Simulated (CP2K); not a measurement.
# CH5BFNO (SMILES COB(N)F) at PM3

Aim: the vertical singlet–triplet gap of CH5BFNO at PM3, from 2 runs. 

Program for the calculation: CP2K 2026.2.

5 further runs of the same task are left out: 1 that didn't finish, 4 set aside as unsound or not needed.

## 1. Starting point

CH5BFNO: 10 atoms, total charge 0, spin state singlet. SMILES: `COB(N)F`. Geometry: relaxed at PBE0-D4/def2-TZVP. This is one conformer, not always the lowest.

Bond lengths: C1–O2 1.405 Å, O2–B3 1.359 Å, B3–N4 1.405 Å, B3–F5 1.338 Å, C1–H6 1.096 Å, C1–H7 1.096 Å, C1–H8 1.090 Å, N4–H9 1.003 Å, N4–H10 1.004 Å. Some angles: C1–O2–B3 120.8°, O2–B3–N4 125.0°, O2–B3–F5 116.2°, N4–B3–F5 118.8°, O2–C1–H6 111.5°, O2–C1–H7 111.5°, O2–C1–H8 108.0°, B3–N4–H9 124.2°, B3–N4–H10 121.4°, H6–C1–H7 109.0°.

## 2. A single-point energy at PM3

File run.inp:

```
&GLOBAL
  PROJECT_NAME run
  RUN_TYPE ENERGY
  PRINT_LEVEL MEDIUM
&END GLOBAL

&FORCE_EVAL
  METHOD Quickstep
  &DFT
    CHARGE 0
    MULTIPLICITY 1
    &QS
      METHOD PM3
      EPS_DEFAULT 1.0E-10
      &SE
        &COULOMB
          CUTOFF [angstrom] 50
          RC_RANGE [angstrom] 0
        &END COULOMB
        &EXCHANGE
          CUTOFF [angstrom] 50
          RC_RANGE [angstrom] 0
        &END EXCHANGE
      &END SE
    &END QS
    &POISSON
      PERIODIC NONE
      POISSON_SOLVER ANALYTIC
    &END POISSON
    &SCF
      SCF_GUESS ATOMIC
      EPS_SCF 1.0E-07
      MAX_SCF 100
      &DIAGONALIZATION
        ALGORITHM STANDARD
      &END DIAGONALIZATION
      &MIXING
        METHOD DIRECT_P_MIXING
        ALPHA 0.4
      &END MIXING
    &END SCF
    &PRINT
      &MOMENTS
        PERIODIC F
        REFERENCE COM
        MAX_MOMENT 1
      &END MOMENTS
      &MO ON
        ENERGIES T
        OCCUPATION_NUMBERS T
        NDIGITS 6
        &EACH
          QS_SCF 0
        &END EACH
        ADD_LAST NUMERIC
      &END MO
      &HIRSHFELD OFF
      &END HIRSHFELD
    &END PRINT
  &END DFT
  &SUBSYS
    &CELL
      ABC [angstrom] 12.3 9.8 10.8
      PERIODIC NONE
    &END CELL
    &COORD
      C     -1.333500     0.263000    -0.477800
      O     -0.091800     0.111300    -1.118500
      B      1.035100    -0.141800    -0.402100
      N      1.089100    -0.275300     0.995100
      F      2.166400    -0.269400    -1.105200
      H     -1.324800     1.107400     0.220800
      H     -1.619300    -0.645300     0.064900
      H     -2.085400     0.457300    -1.242600
      H      0.293200    -0.194900     1.599400
      H      1.953900    -0.463200     1.468800
    &END COORD
    &TOPOLOGY
      &CENTER_COORDINATES
      &END CENTER_COORDINATES
    &END TOPOLOGY
  &END SUBSYS
&END FORCE_EVAL
```

Launch:

```sh
OMP_NUM_THREADS=1 cp2k.psmp -i run.inp > run.out 2>&1
```

The program printed:

```text
CP2K| version string:                                       CP2K version 2026.2
[...]
 GLOBAL| Method name                                                        CP2K
[...]
 GLOBAL| Run type                                                         ENERGY
[...]
                             - Atoms:                                         10
[...]
                             - Spherical basis functions:                     25
[...]
 Number of electrons:                                                         30
[...]
     1 P_Mix/Diag. 0.40E+00    0.0     0.72392733       -35.7201387899 -3.57E+01
[...]
    22 DIIS/Diag.  0.48E-07    0.0     0.00000002       -42.3979557201 -4.26E-14
  *** SCF run converged in    22 steps ***
  Core-core repulsion energy [eV]:                           2223.67422969834206
  Core Hamiltonian energy [eV]:                             -1900.29233171190913
  Two-electron integral energy [eV]:                        -2954.17789163788984
  Electronic energy [eV]:                                   -3377.38127753085382
  Total energy [eV]:                                        -1153.70704783251176
  Atomic reference energy [eV]:                              1146.07330130051832
  Heat of formation [kcal/mol]:                              -176.03839098511614
[...]
 SE_DIPOLE| Moment [Debye]          1.61015716       0.00747489      -3.12823738
 SE_DIPOLE| Derivative [a.u.]       0.00000000       0.00000000       0.00000000
 ENERGY| Total FORCE_EVAL ( QS ) energy [hartree]            -42.397955720085079
[...]
```

Run time: 0.35 s. Hardware: 1 thread of Arm Neoverse V1, shared host; peak memory 0.14 GiB.

## 3. The triplet at the same level

File mol.inp:

```
&GLOBAL
    PROJECT mol
    RUN_TYPE ENERGY
    PRINT_LEVEL MEDIUM
&END GLOBAL

&FORCE_EVAL
    METHOD QS
    &DFT
        MULTIPLICITY 3
        UKS T
        # Quickstep
        &QS
            METHOD PM3
            EPS_DEFAULT 1.0E-10
            &SE
                &COULOMB
                    CUTOFF [angstrom] 50
                    RC_RANGE [angstrom] 0
                &END COULOMB
                &EXCHANGE
                    CUTOFF [angstrom] 50
                    RC_RANGE [angstrom] 0
                &END EXCHANGE
            &END SE
        &END QS
        &POISSON
            PERIODIC NONE
            POISSON_SOLVER ANALYTIC
        &END POISSON
        &SCF
            SCF_GUESS ATOMIC
            EPS_SCF 1.0E-07
            MAX_SCF 100
            &DIAGONALIZATION
                ALGORITHM STANDARD
            &END DIAGONALIZATION
            &MIXING
                METHOD DIRECT_P_MIXING
                ALPHA 0.4
            &END MIXING
        &END SCF
        # extra output
        &PRINT
            &MOMENTS
                PERIODIC F
                REFERENCE COM
                MAX_MOMENT 1
            &END MOMENTS
            &MO ON
                ENERGIES T
                OCCUPATION_NUMBERS T
                NDIGITS 6
                &EACH
                    QS_SCF 0
                &END EACH
                ADD_LAST NUMERIC
            &END MO
            &HIRSHFELD OFF
            &END HIRSHFELD
        &END PRINT
    &END DFT
    &SUBSYS
        # vacuum box
        &CELL
            ABC 12.3 9.8 10.8
            PERIODIC NONE
        &END CELL
        &COORD
            C     -1.333500     0.263000    -0.477800
            O     -0.091800     0.111300    -1.118500
            B      1.035100    -0.141800    -0.402100
            N      1.089100    -0.275300     0.995100
            F      2.166400    -0.269400    -1.105200
            H     -1.324800     1.107400     0.220800
            H     -1.619300    -0.645300     0.064900
            H     -2.085400     0.457300    -1.242600
            H      0.293200    -0.194900     1.599400
            H      1.953900    -0.463200     1.468800
        &END COORD
        &TOPOLOGY
            &CENTER_COORDINATES
            &END CENTER_COORDINATES
        &END TOPOLOGY
    &END SUBSYS
&END FORCE_EVAL
```

Launch:

```sh
OMP_NUM_THREADS=1 cp2k.psmp mol.inp > mol.out
```

The program printed:

```text
CP2K| version string:                                       CP2K version 2026.2
[...]
 GLOBAL| Method name                                                        CP2K
[...]
 GLOBAL| Run type                                                         ENERGY
[...]
                             - Atoms:                                         10
[...]
                             - Spherical basis functions:                     25
[...]
 Number of electrons:                                                         16
[...]
     1 P_Mix/Diag. 0.40E+00    0.0     0.58966383       -35.7201387899 -3.57E+01
[...]
    30 DIIS/Diag.  0.11E-06    0.0     0.00000009       -42.2717694205 -4.48E-13
  *** SCF run converged in    30 steps ***
  Core-core repulsion energy [eV]:                           2223.67422969834206
  Core Hamiltonian energy [eV]:                             -1884.10663351385301
  Two-electron integral energy [eV]:                        -2979.68188036535685
  Electronic energy [eV]:                                   -3373.94757369653144
  Total energy [eV]:                                        -1150.27334399818938
  Atomic reference energy [eV]:                              1146.07330130051832
  Heat of formation [kcal/mol]:                               -96.85529319948466
[...]
 SE_DIPOLE| Moment [Debye]          1.71219269      -0.12115597      -1.87448487
 SE_DIPOLE| Derivative [a.u.]       0.00000000       0.00000000       0.00000000
 ENERGY| Total FORCE_EVAL ( QS ) energy [hartree]            -42.271769420541361
[...]
```

Wall time 0.52 s (1 thread of Arm Neoverse V1, shared host); peak memory 0.14 GiB.

## 4. Results

At PM3:

```
                                        quantity            value
                           singlet: total energy     -42.39796 Eh
                          singlet: dipole moment           3.52 D
                            singlet: HOMO energy         -9.99 eV
                      singlet: heat of formation  -176.0 kcal/mol
                           triplet: total energy     -42.27177 Eh
                          triplet: dipole moment           2.54 D
     triplet: HOMO energy (highest over α and β)         -6.28 eV
                      triplet: heat of formation   -96.9 kcal/mol
vertical energy of the triplet above the singlet         3.434 eV
```

What this shows: At this shape the triplet lies 3.43 eV (331 kJ/mol) above the singlet.
